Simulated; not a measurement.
**MgRe: what a guessed cell relaxes into**

The task: take a trial cell of MgRe to zero force and stress.

Computed with an electronic-structure code (DFT PBE, scalar-relativistic, plane waves, PAW, unless a step's input says otherwise).

## 1. The structure to begin with

The structure is tetragonal, space group P4/mmm (No. 123). The conventional cell has a = 2.961 Å, b = 2.961 Å, c = 4.187 Å, α = 90.00°, β = 90.00°, γ = 90.00°. Around Mg (site symmetry 4/mmm) lie 8 Re at 2.96 Å and 4 Mg at 2.96 Å. Re (site symmetry 4/mmm) is surrounded by 8 Mg at 2.96 Å and 4 Re at 2.96 Å.

As a file:

```
Mg Re
1.0
     2.96051    0.00000    0.00000
     0.00000    2.96051    0.00000
     0.00000    0.00000    4.18679
Mg Re
1 1
Direct
  0.00000 0.00000 0.00000
  0.50000 0.50000 0.50000
```

A structure generator made this guess: ordered superstructure of fcc (P4/mmm, No. 123). The dimensions are guesses.

## 2. A first look at the guess

input.yaml

```yaml
crystal:
  lattice:
    - [2.96050832, 0.0, 0.0]
    - [0.0, 2.96050832, 0.0]
    - [0.0, 0.0, 4.18679101]
  atoms:
    - { symbol: Mg, position: [0.0, 0.0, 0.0] }
    - { symbol: Re, position: [0.5, 0.5, 0.5] }
basis:
  ecutwfc: 420
kpoints:
  mp_grid: { grid: [6, 6, 4] }
hamiltonian:
  xc: pbe
scf:
  occupations: { method: gaussian, width: 0.1 }
  lower_state_search: "off"
output:
  forces: true
  stress: true
  eigenvalues: true
```

Started as:

```bash
$ dft run input.yaml --threads 1 --pin off --max-ram 2560MiB --backend cpu --events-out ev --progress --plain --runs-dir out
```

What it wrote, cut to the lines that bear on the results:

```text
[...]
SCF converged after 6 iterations
Free energy (F): -12790.311660 eV
[...]
E sigma→0 (E₀):  -12790.300874 eV
Entropy (-TS):   -0.021572 eV (-10.786 meV/atom)
Fermi energy:    12.650501 eV
[...]
--- Forces (eV/Å), atoms counted from 1 ---
  atom   1  Mg     0.00000000    -0.00000000     0.00000000
  atom   2  Re     0.00000000     0.00000000     0.00000000
[...]
--- Stress (GPa, compression-positive) ---
      -22.777740       0.000000       0.000000
        0.000000     -22.777740       0.000000
        0.000000       0.000000      -0.147678
  P = ⅓ Tr σ = -15.2344 GPa (-152.344 kbar)
--- Band table (eV; the first three rows and the last of 30) ---
  k-point 0: bands = ["-67.1692", "-62.0457", "-28.9384", "-28.9384", "-28.9362", "-28.7838", "-28.7838", "-28.7133", "4.8246", "9.4807", "9.5488", "13.3887", "13.3887", "13.9616", "14.4812", "19.6393", "22.3629"]
[...]
```

Wall time 2 s (1 thread of Intel Xeon at 2.50GHz (Skylake/Cascade Lake), shared host); peak memory 0.3 GiB.

From the probe: pressure -15.2 GPa, largest force 0.00 eV/Å, gap on this mesh none (metal). A cheap, loose relaxation comes first.

## 3. Rough relaxation on the coarse mesh

Edit input.yaml of step 2 so:

```diff
@@ -21 +21,6 @@
   eigenvalues: true
+relax:
+  adjacent_minimum: "off"
+  f_tol: 0.04
+  max_steps: 70
+  cell: { stress_tol: 0.4 }
```

Started as:

```bash
$ dft run input.yaml --threads 1 --pin off --max-ram 2560MiB --backend cpu --events-out ev --progress --plain --runs-dir out
```

What it wrote:

```text
Warning: RAYON_NUM_THREADS=1 ignored (pool sized by the plan → 1); use --threads N
Engine: dft, x86_64-unknown-linux-gnu
Pseudopotentials: kind: paw
Pseudopotential: Mg, paw, valence charge 10, recommended cutoff 420 eV (normal), Mg.paw
Pseudopotential: Re, paw, valence charge 15, recommended cutoff 420 eV (normal), Re.paw
Functional definition: PBE
  parameter kappa = 0.804
  parameter beta = 0.06672455060314922
  exchange = pbe_x(kappa = kappa, mu = beta*pi^2/3)
  correlation = pbe_c(beta = beta)
Crystal: 2 atoms, lattice volume = 36.696 Å³
Basis set: ecut = 420 eV, 681 PW (Γ), exchange–correlation on 40×40×60 points (8 copies of the dense FFT grid, shifted against one another)
Bands: 17, of which v1, the nominal top of the filled ones, is band 13 counted from 1 (12 counted from 0)
Symmetry: 16 space group operations
Space group: P4/mmm (ITA 123), of the structure as read, at distance tolerance 3.3e-5 Å
k-points: 30 of 144
Non-local potential: Mg, projectors of the file, l = 0: 3, l = 1: 2, l = 2: 1
Non-local potential: Re, projectors of the file, l = 0: 3, l = 1: 2, l = 2: 2, l = 3: 1
PAW form: soft (Blöchl's): semilocal exchange-correlation on the pseudo side does not see the compensation charge
PAW one-centre angular grid: Mg, 110 points (default); XC on 64 Gauss nodes
PAW one-centre angular grid: Re, 590 points (default); XC on 64 Gauss nodes
Initial density: superposition of atomic densities (neutral atoms: chi_scale 0, normalization atom), corrected by the library's trained network
Initial wavefunctions: pseudopotential atomic-orbital guess
Functional: x = pbe(κ = 0.804, μ = 0.2195149727645171), c = pbe(β = 0.06672455060314922)
SCF iter   1: F=—  HF=-12790.324543 eV  |F-HF|=—  |Δ(HF+E_count)|=         —  Δρ=1.46e-2  dr2=6.42e-2  ethr=1.77e-3  ⟨swp⟩=4.8  Hψ=2222  notcnv=0
preconditioner: auto → none  [metal: Δε(μ)=0.051 eV  Ē_g=6.233 eV  σ=0.100 eV  W_gap=0.28  n_scr=6 (ndim 8)  ℏωp=18.4 eV  f_vac=0.000  D(μ)=3.71/eV (n_scr^D=48)  sad-step TF]
SCF iter   2: F=—  HF=-12790.313493 eV  |F-HF|=—  |Δ(HF+E_count)|=   1.10e-2  Δρ=5.93e-3  dr2=1.06e-2  ethr=2.57e-4  ⟨swp⟩=1.1  Hψ=752  notcnv=0
SCF iter   3: F=—  HF=-12790.311563 eV  |F-HF|=—  |Δ(HF+E_count)|=   1.93e-3  Δρ=1.18e-3  dr2=2.70e-4  ethr=4.23e-5  ⟨swp⟩=1.1  Hψ=506  notcnv=0
SCF iter   4: F=—  HF=-12790.311561 eV  |F-HF|=—  |Δ(HF+E_count)|=   1.65e-6  Δρ=1.19e-4  dr2=4.64e-6  ethr=1.08e-6  ⟨swp⟩=2.0  Hψ=582  notcnv=0
SCF iter   5: F=—  HF=-12790.311660 eV  |F-HF|=—  |Δ(HF+E_count)|=   9.85e-5  Δρ=2.92e-5  dr2=1.79e-7  ethr=1.86e-8  ⟨swp⟩=2.5  Hψ=768  notcnv=0
SCF iter   6: F=-12790.311660 eV  HF=-12790.311660 eV  |F-HF|=1.50e-9  |Δ(HF+E_count)|=   7.88e-9  Δρ=3.72e-6  dr2=3.75e-9  ethr=4.00e-10  ⟨swp⟩=5.6  Hψ=2020  notcnv=0
SCF 1 converged in 6 iterations: F = -12790.311660 eV  dr2 = 3.75e-9
relax step   1: F+E_penalty+E_count = -12790.31165954 eV  Δ(F+E_penalty+E_count) = +0.000e0 eV  max|allowed force component| = 9.442e-30 eV/Å  Δτ_max = 0.0000 Å  P = -15.234 GPa  Ω = 36.696 Å³  (6 SCF iters, dr2 threshold 1.00e-7 eV, accepted)
Crystal: 2 atoms, lattice volume = 33.330 Å³
Basis set: ecut = 420 eV, 675 PW (Γ), exchange–correlation on 40×40×60 points (8 copies of the dense FFT grid, shifted against one another)
Initial density: handed on by an earlier stage of this run
Initial wavefunctions: those handed on with the density
iter 1 solved again at ethr=1.34e-4 eV; its pass at ethr=3.10e-3 eV (dr2=3.36e-2 eV) is discarded
SCF iter   1: F=—  HF=-12790.748709 eV  |F-HF|=—  |Δ(HF+E_count)|=         —  Δρ=9.04e-3  dr2=3.15e-2  ethr=1.34e-4  ⟨swp⟩=1.0  Hψ=2922  notcnv=0
preconditioner: auto → none  [metal: Δε(μ)=0.053 eV  Ē_g=6.901 eV  σ=0.100 eV  W_gap=0.27  n_scr=6 (ndim 8)  ℏωp=19.3 eV  f_vac=0.000  D(μ)=2.23/eV (n_scr^D=20)]
SCF iter   2: F=—  HF=-12790.741241 eV  |F-HF|=—  |Δ(HF+E_count)|=   7.47e-3  Δρ=2.86e-3  dr2=1.52e-3  ethr=1.26e-4  ⟨swp⟩=2.3  Hψ=706  notcnv=0
SCF iter   3: F=—  HF=-12790.741060 eV  |F-HF|=—  |Δ(HF+E_count)|=   1.81e-4  Δρ=1.25e-3  dr2=2.46e-4  ethr=6.08e-6  ⟨swp⟩=2.2  Hψ=661  notcnv=0
SCF iter   4: F=—  HF=-12790.741074 eV  |F-HF|=—  |Δ(HF+E_count)|=   1.36e-5  Δρ=2.20e-4  dr2=6.16e-6  ethr=9.85e-7  ⟨swp⟩=1.0  Hψ=512  notcnv=0
SCF iter   5: F=—  HF=-12790.741082 eV  |F-HF|=—  |Δ(HF+E_count)|=   7.91e-6  Δρ=2.27e-5  dr2=6.16e-8  ethr=2.47e-8  ⟨swp⟩=2.4  Hψ=817  notcnv=0
SCF iter   6: F=-12790.741082 eV  HF=-12790.741082 eV  |F-HF|=1.12e-9  |Δ(HF+E_count)|=   1.46e-8  Δρ=3.55e-6  dr2=2.05e-9  ethr=2.46e-10  ⟨swp⟩=2.0  Hψ=1662  notcnv=0
SCF 2 converged in 6 iterations: F = -12790.741082 eV  dr2 = 2.05e-9
relax step   2: F+E_penalty+E_count = -12790.74108181 eV  Δ(F+E_penalty+E_count) = -4.294e-1 eV  max|allowed force component| = 3.143e-30 eV/Å  Δτ_max = 0.0000 Å  P = -6.044 GPa  Ω = 33.330 Å³  energy of the carried Pulay correction = +1.316e-3 eV  (6 SCF iters, dr2 threshold 2.00e-7 eV, accepted)
Crystal: 2 atoms, lattice volume = 31.388 Å³
Basis set: ecut = 420 eV, 619 PW (Γ), exchange–correlation on 40×40×60 points (8 copies of the dense FFT grid, shifted against one another)
iter 1 solved again at ethr=9.78e-6 eV; its pass at ethr=3.10e-3 eV (dr2=2.45e-3 eV) is discarded
SCF iter   1: F=—  HF=-12790.991042 eV  |F-HF|=—  |Δ(HF+E_count)|=         —  Δρ=3.95e-3  dr2=2.39e-3  ethr=9.78e-6  ⟨swp⟩=1.7  Hψ=3349  notcnv=0
preconditioner: auto → none  [metal: Δε(μ)=0.012 eV  Ē_g=7.374 eV  σ=0.100 eV  W_gap=0.07  n_scr=6 (ndim 8)  ℏωp=19.9 eV  f_vac=0.000  D(μ)=2.05/eV (n_scr^D=20)]
SCF iter   2: F=—  HF=-12790.991140 eV  |F-HF|=—  |Δ(HF+E_count)|=   9.78e-5  Δρ=1.84e-3  dr2=4.28e-4  ethr=9.55e-6  ⟨swp⟩=1.0  Hψ=510  notcnv=0
SCF iter   3: F=—  HF=-12790.991298 eV  |F-HF|=—  |Δ(HF+E_count)|=   1.58e-4  Δρ=3.47e-4  dr2=2.92e-5  ethr=1.71e-6  ⟨swp⟩=2.0  Hψ=698  notcnv=0
SCF iter   4: F=—  HF=-12790.991316 eV  |F-HF|=—  |Δ(HF+E_count)|=   1.83e-5  Δρ=6.46e-5  dr2=6.43e-7  ethr=1.17e-7  ⟨swp⟩=2.3  Hψ=727  notcnv=0
iter 5 did not close the SCF: its close was put off for the readings that it lacked (scf_convergence_deferred on its scf_iter line)
SCF iter   5: F=-12790.991316 eV  HF=-12790.991316 eV  |F-HF|=4.33e-9  |Δ(HF+E_count)|=   8.47e-8  Δρ=1.09e-5  dr2=1.13e-8  ethr=2.57e-9  ⟨swp⟩=2.4  Hψ=804  notcnv=0
SCF iter   6: F=-12790.991316 eV  HF=-12790.991316 eV  |F-HF|=3.09e-11  |Δ(HF+E_count)|=   5.46e-9  Δρ=2.09e-6  dr2=4.43e-10  ethr=4.52e-11  ⟨swp⟩=2.0  Hψ=1566  notcnv=0
SCF 3 converged in 6 iterations: F = -12790.991316 eV  dr2 = 4.43e-10
relax step   3: F+E_penalty+E_count = -12790.99131641 eV  Δ(F+E_penalty+E_count) = -2.502e-1 eV  max|allowed force component| = 4.770e-30 eV/Å  Δτ_max = 0.0000 Å  P = +2.811 GPa  Ω = 31.388 Å³  energy of the carried Pulay correction = +2.189e-3 eV  (6 SCF iters, dr2 threshold 2.00e-7 eV, accepted)
Crystal: 2 atoms, lattice volume = 31.664 Å³
Basis set: ecut = 420 eV, 627 PW (Γ), exchange–correlation on 40×40×60 points (8 copies of the dense FFT grid, shifted against one another)
iter 1 solved again at ethr=9.52e-6 eV; its pass at ethr=3.10e-3 eV (dr2=2.38e-3 eV) is discarded
SCF iter   1: F=—  HF=-12791.015390 eV  |F-HF|=—  |Δ(HF+E_count)|=         —  Δρ=2.17e-3  dr2=2.55e-3  ethr=9.52e-6  ⟨swp⟩=2.0  Hψ=3227  notcnv=0
preconditioner: auto → none  [metal: Δε(μ)=0.019 eV  Ē_g=7.332 eV  σ=0.100 eV  W_gap=0.10  n_scr=6 (ndim 8)  ℏωp=19.8 eV  f_vac=0.000  D(μ)=1.76/eV (n_scr^D=16)]
SCF iter   2: F=—  HF=-12791.014835 eV  |F-HF|=—  |Δ(HF+E_count)|=   5.54e-4  Δρ=7.07e-4  dr2=1.28e-4  ethr=9.52e-6  ⟨swp⟩=1.9  Hψ=579  notcnv=0
SCF iter   3: F=—  HF=-12791.014830 eV  |F-HF|=—  |Δ(HF+E_count)|=   5.04e-6  Δρ=2.15e-4  dr2=7.88e-6  ethr=5.11e-7  ⟨swp⟩=2.1  Hψ=616  notcnv=0
SCF iter   4: F=—  HF=-12791.014830 eV  |F-HF|=—  |Δ(HF+E_count)|=   3.48e-8  Δρ=4.52e-5  dr2=2.86e-7  ethr=3.15e-8  ⟨swp⟩=2.1  Hψ=744  notcnv=0
iter 5 did not close the SCF: its close was put off for the readings that it lacked (scf_convergence_deferred on its scf_iter line)
SCF iter   5: F=-12791.014830 eV  HF=-12791.014830 eV  |F-HF|=3.82e-9  |Δ(HF+E_count)|=   1.73e-8  Δρ=8.66e-6  dr2=1.00e-8  ethr=1.14e-9  ⟨swp⟩=2.1  Hψ=746  notcnv=0
SCF iter   6: F=-12791.014830 eV  HF=-12791.014830 eV  |F-HF|=1.49e-10  |Δ(HF+E_count)|=   6.67e-9  Δρ=1.72e-6  dr2=3.94e-10  ethr=4.00e-11  ⟨swp⟩=1.9  Hψ=1582  notcnv=0
SCF 4 converged in 6 iterations: F = -12791.014830 eV  dr2 = 3.94e-10
relax step   4: F+E_penalty+E_count = -12791.01483042 eV  Δ(F+E_penalty+E_count) = -2.351e-2 eV  max|allowed force component| = 3.155e-30 eV/Å  Δτ_max = 0.0000 Å  P = +2.003 GPa  Ω = 31.664 Å³  energy of the carried Pulay correction = +2.111e-3 eV  (6 SCF iters, dr2 threshold 2.00e-7 eV, accepted)
Crystal: 2 atoms, lattice volume = 32.033 Å³
iter 1 solved again at ethr=3.63e-7 eV; its pass at ethr=3.10e-3 eV (dr2=9.08e-5 eV) is discarded
SCF iter   1: F=—  HF=-12791.017229 eV  |F-HF|=—  |Δ(HF+E_count)|=         —  Δρ=4.50e-4  dr2=9.39e-5  ethr=3.63e-7  ⟨swp⟩=3.1  Hψ=2965  notcnv=0
preconditioner: auto → none  [metal: Δε(μ)=0.019 eV  Ē_g=7.246 eV  σ=0.100 eV  W_gap=0.10  n_scr=6 (ndim 8)  ℏωp=19.7 eV  f_vac=0.000  D(μ)=1.82/eV (n_scr^D=16)]
SCF iter   2: F=—  HF=-12791.017223 eV  |F-HF|=—  |Δ(HF+E_count)|=   5.60e-6  Δρ=1.76e-4  dr2=5.93e-6  ethr=3.63e-7  ⟨swp⟩=1.9  Hψ=578  notcnv=0
SCF iter   3: F=—  HF=-12791.017222 eV  |F-HF|=—  |Δ(HF+E_count)|=   1.49e-6  Δρ=4.44e-5  dr2=2.82e-7  ethr=2.37e-8  ⟨swp⟩=2.1  Hψ=605  notcnv=0
iter 4 did not close the SCF: its close was put off for the readings that it lacked (scf_convergence_deferred on its scf_iter line)
SCF iter   4: F=-12791.017222 eV  HF=-12791.017222 eV  |F-HF|=1.46e-8  |Δ(HF+E_count)|=   2.01e-8  Δρ=7.94e-6  dr2=1.99e-8  ethr=1.13e-9  ⟨swp⟩=2.5  Hψ=808  notcnv=0
iter 5 did not close the SCF: its close was put off for the readings that it lacked (scf_convergence_deferred on its scf_iter line)
SCF iter   5: F=-12791.017222 eV  HF=-12791.017222 eV  |F-HF|=4.55e-11  |Δ(HF+E_count)|=   5.66e-9  Δρ=1.28e-6  dr2=3.07e-10  ethr=7.94e-11  ⟨swp⟩=2.5  Hψ=812  notcnv=0
SCF iter   6: F=-12791.017222 eV  HF=-12791.017222 eV  |F-HF|=1.82e-12  |Δ(HF+E_count)|=  4.91e-11  Δρ=2.54e-7  dr2=1.58e-11  ethr=1.23e-12  ⟨swp⟩=1.0  Hψ=1408  notcnv=0
SCF 5 converged in 6 iterations: F = -12791.017222 eV  dr2 = 1.58e-11
relax step   5: F+E_penalty+E_count = -12791.01722192 eV  Δ(F+E_penalty+E_count) = -2.391e-3 eV  max|allowed force component| = 4.752e-30 eV/Å  Δτ_max = 0.0000 Å  P = +0.073 GPa  Ω = 32.033 Å³  energy of the carried Pulay correction = +1.958e-3 eV  (6 SCF iters, dr2 threshold 2.00e-7 eV, accepted)
Basis set: ecut = 420 eV, 627 PW (Γ), exchange–correlation on 36×36×64 points (8 copies of the dense FFT grid, shifted against one another)
Initial wavefunctions: pseudopotential atomic-orbital guess (no wavefunctions were taken with the density)
iter 1 solved again at ethr=5.17e-8 eV; its pass at ethr=3.10e-3 eV (dr2=1.29e-5 eV) is discarded
SCF iter   1: F=—  HF=-12791.015993 eV  |F-HF|=—  |Δ(HF+E_count)|=         —  Δρ=4.50e-4  dr2=7.70e-6  ethr=5.17e-8  ⟨swp⟩=2.9  Hψ=3580  notcnv=0
preconditioner: auto → none  [metal: Δε(μ)=0.019 eV  Ē_g=7.245 eV  σ=0.100 eV  W_gap=0.11  n_scr=6 (ndim 8)  ℏωp=19.7 eV  f_vac=0.000  D(μ)=1.83/eV (n_scr^D=16)]
SCF iter   2: F=—  HF=-12791.016117 eV  |F-HF|=—  |Δ(HF+E_count)|=   1.23e-4  Δρ=2.14e-4  dr2=1.58e-6  ethr=3.08e-8  ⟨swp⟩=2.0  Hψ=844  notcnv=0
SCF iter   3: F=—  HF=-12791.016121 eV  |F-HF|=—  |Δ(HF+E_count)|=   4.07e-6  Δρ=2.06e-5  dr2=3.99e-8  ethr=6.30e-9  ⟨swp⟩=2.0  Hψ=863  notcnv=0
SCF iter   4: F=—  HF=-12791.016121 eV  |F-HF|=—  |Δ(HF+E_count)|=   2.28e-8  Δρ=6.13e-6  dr2=4.45e-9  ethr=1.60e-10  ⟨swp⟩=2.4  Hψ=749  notcnv=0
iter 5 did not close the SCF: its close was put off for the readings that it lacked (scf_convergence_deferred on its scf_iter line)
SCF iter   5: F=-12791.016121 eV  HF=-12791.016121 eV  |F-HF|=1.09e-11  |Δ(HF+E_count)|=   1.76e-9  Δρ=1.08e-6  dr2=1.44e-10  ethr=1.78e-11  ⟨swp⟩=2.1  Hψ=600  notcnv=0
SCF iter   6: F=-12791.016121 eV  HF=-12791.016121 eV  |F-HF|=3.64e-12  |Δ(HF+E_count)|=  3.46e-11  Δρ=9.64e-8  dr2=1.05e-12  ethr=1.00e-12  ⟨swp⟩=1.4  Hψ=1531  notcnv=0
SCF 6 converged in 6 iterations: F = -12791.016121 eV  dr2 = 1.05e-12
relax step   6: F+E_penalty+E_count = -12791.01612061 eV  Δ(F+E_penalty+E_count) = +1.101e-3 eV  max|allowed force component| = 7.913e-30 eV/Å  Δτ_max = 0.0000 Å  P = +0.081 GPa  Ω = 32.033 Å³  stress off target by 8.44e-2 GPa  SCF on the basis re-selected at this cell (its energy is not comparable with the rows above)  (6 SCF iters)
basis re-selected at this cell: Δ(F+E_penalty+E_count) = +1.101e-3 eV, ΔP = +0.008 GPa vs the last step (what re-selecting the basis moved, of the pressure what is left beyond the Pulay correction that the steps carried, after the strain that the cell walked since its last selection, with what the two solves' SCF thresholds leave and, on support functions, any second-order correction that the steps lacked; it is no measure of the basis error at this ecutwfc). The dense FFT grid was sized anew with the basis: this SCF ran on 18×18×32 points, the steps before it on 20×20×30, so part of this shift can come from that change (see relax.cell in the input reference). This SCF's stress stands 8.44e-2 GPa from its target on what of the cell is left free (relax.cell.stress_tol is 4.00e-1 GPa) and its largest allowed force component is 7.91e-30 eV/Å (relax.f_tol is 4.00e-2 eV/Å): within both
SCF converged after 6 iterations
Free energy (F): -12791.016121 eV
Harris-Foulkes:  -12791.016121 eV  (|F-HF|=3.64e-12)
Internal energy: -12791.006996 eV  (E = F + TS)
E sigma→0 (E₀):  -12791.011558 eV
Entropy (-TS):   -0.009124 eV (-4.562 meV/atom)
Fermi energy:    15.358066 eV
--- Per-component energies (eV) ---
  E_band       = -457.970786
  E_kinetic    = 614.574582
  E_local      = -2399.415124  (includes V_loc(G=0)·N_el)
  E_nonlocal   = 146.375286
  E_hartree    = 845.318547
  E_xc         = -432.005706
  E_vxc        = -340.343250  (∫ρ·V_xc dr)
  E_paw        = -8950.870962  (= ΣΔE_a)
  E_vpaw       = -169.799315  (= ΣTr[D̂ρ^β])
  E_aug_tail   = -0.000083  (compensation charges beyond the density's cutoff)
  E_ewald      = -2614.983537
  E_smearing   = -0.009124  (= −TS)
  E_closure    = -0.000000  (closes the sum)
  Σ components = -12791.016121   (vs F -12791.016121, Δ=0.00e0)
--- Forces (eV/Å), atoms counted from 1 ---
  atom   1  Mg     0.00000000    -0.00000000     0.00000000
  atom   2  Re     0.00000000     0.00000000     0.00000000
  max |Σ_I F_I| component: 1.57e-29 eV/Å
--- Stress (GPa, compression-positive) ---
        0.084371       0.000000       0.000000
        0.000000       0.084371       0.000000
        0.000000       0.000000       0.072776
  P = ⅓ Tr σ = 0.0805 GPa (0.805 kbar)
--- Band table (eV; the first three rows and the last of 30) ---
  k-point 0: bands = ["-64.6995", "-59.8287", "-26.6029", "-26.5548", "-26.5548", "-26.3085", "-26.2563", "-26.2563", "6.4138", "10.5441", "10.7414", "14.6039", "16.6398", "16.6398", "18.3783", "20.1755", "26.7913"]
  k-point 1: bands = ["-64.6995", "-59.8287", "-26.5706", "-26.5534", "-26.5534", "-26.3429", "-26.2579", "-26.2579", "6.8851", "10.1749", "10.7543", "13.5968", "16.6023", "16.6023", "18.3798", "21.6067", "26.0208"]
  k-point 2: bands = ["-64.6995", "-59.8288", "-26.5519", "-26.5519", "-26.5233", "-26.3924", "-26.2594", "-26.2594", "7.6493", "9.4108", "10.7672", "12.9549", "16.5655", "16.5655", "18.3814", "22.7842", "25.4938"]
  k-point 29: bands = ["-64.5792", "-59.8052", "-27.0350", "-27.0350", "-26.6560", "-26.6560", "-26.4971", "-26.1971", "9.8638", "12.3009", "12.3009", "15.7735", "18.7624", "20.1770", "20.1770", "20.6481", "21.1844"]
--- Relaxed structure (5 steps of the walk, 5 accepted, 1 SCFs on fresh bases) ---
  F+E_penalty+E_count = -12791.01612061 eV   max|allowed force component| = 7.913e-30 eV/Å   (the final SCF, on the basis selected at the relaxed cell)
  cell:  # Å, volume = 32.0334 Å³
    - [2.6592057747310474, -3.345826613472336e-33, 0.0]
    - [-3.345826613472336e-33, 2.6592057747310474, 0.0]
    - [0.0, 0.0, 4.530011884578014]
  atoms:
    - { symbol: Mg, position: [-1.0977867412828147e-34, 1.2197630458697943e-35, 0.0] }
    - { symbol: Re, position: [0.5, 0.5, 0.5] }
```

Run time: 15 s. Hardware: 1 thread of Intel Xeon at 2.50GHz (Skylake/Cascade Lake), shared host; peak memory 0.32 GiB.

The steps of the relaxation:

```
step  energy from step 1 (eV/cell)  largest force component (eV/Å)  pressure (GPa)  volume (Å³)
   1                        0.0000                          0.0000          -15.23        36.70
   2                       -0.4294                          0.0000           -6.04        33.33
   3                       -0.6797                          0.0000            2.81        31.39
   4                       -0.7032                          0.0000            2.00        31.66
   5                       -0.7056                          0.0000            0.07        32.03
   6                       -0.7045                          0.0000            0.08        32.03
```

Step 1 is the start. Step 6 repeats the geometry before it on a plane-wave basis chosen anew for that cell, so its energy need not be comparable with the rows above.

|  | before | after | change |
| --- | --- | --- | --- |
| a (Å) | 2.961 | 2.659 | -10.2 % |
| b (Å) | 2.961 | 2.659 | -10.2 % |
| c (Å) | 4.187 | 4.530 | +8.2 % |
| volume (Å³/atom) | 18.35 | 16.02 | -12.7 % |
| shortest distance (Å) | 2.961 | 2.659 | -10.2 % |
| space group (0.01 Å) | P4/mmm | P4/mmm | same |

The run keeps the 16 symmetry operations of the start, so it could not have lowered the symmetry.

[end of part 1 of 2]
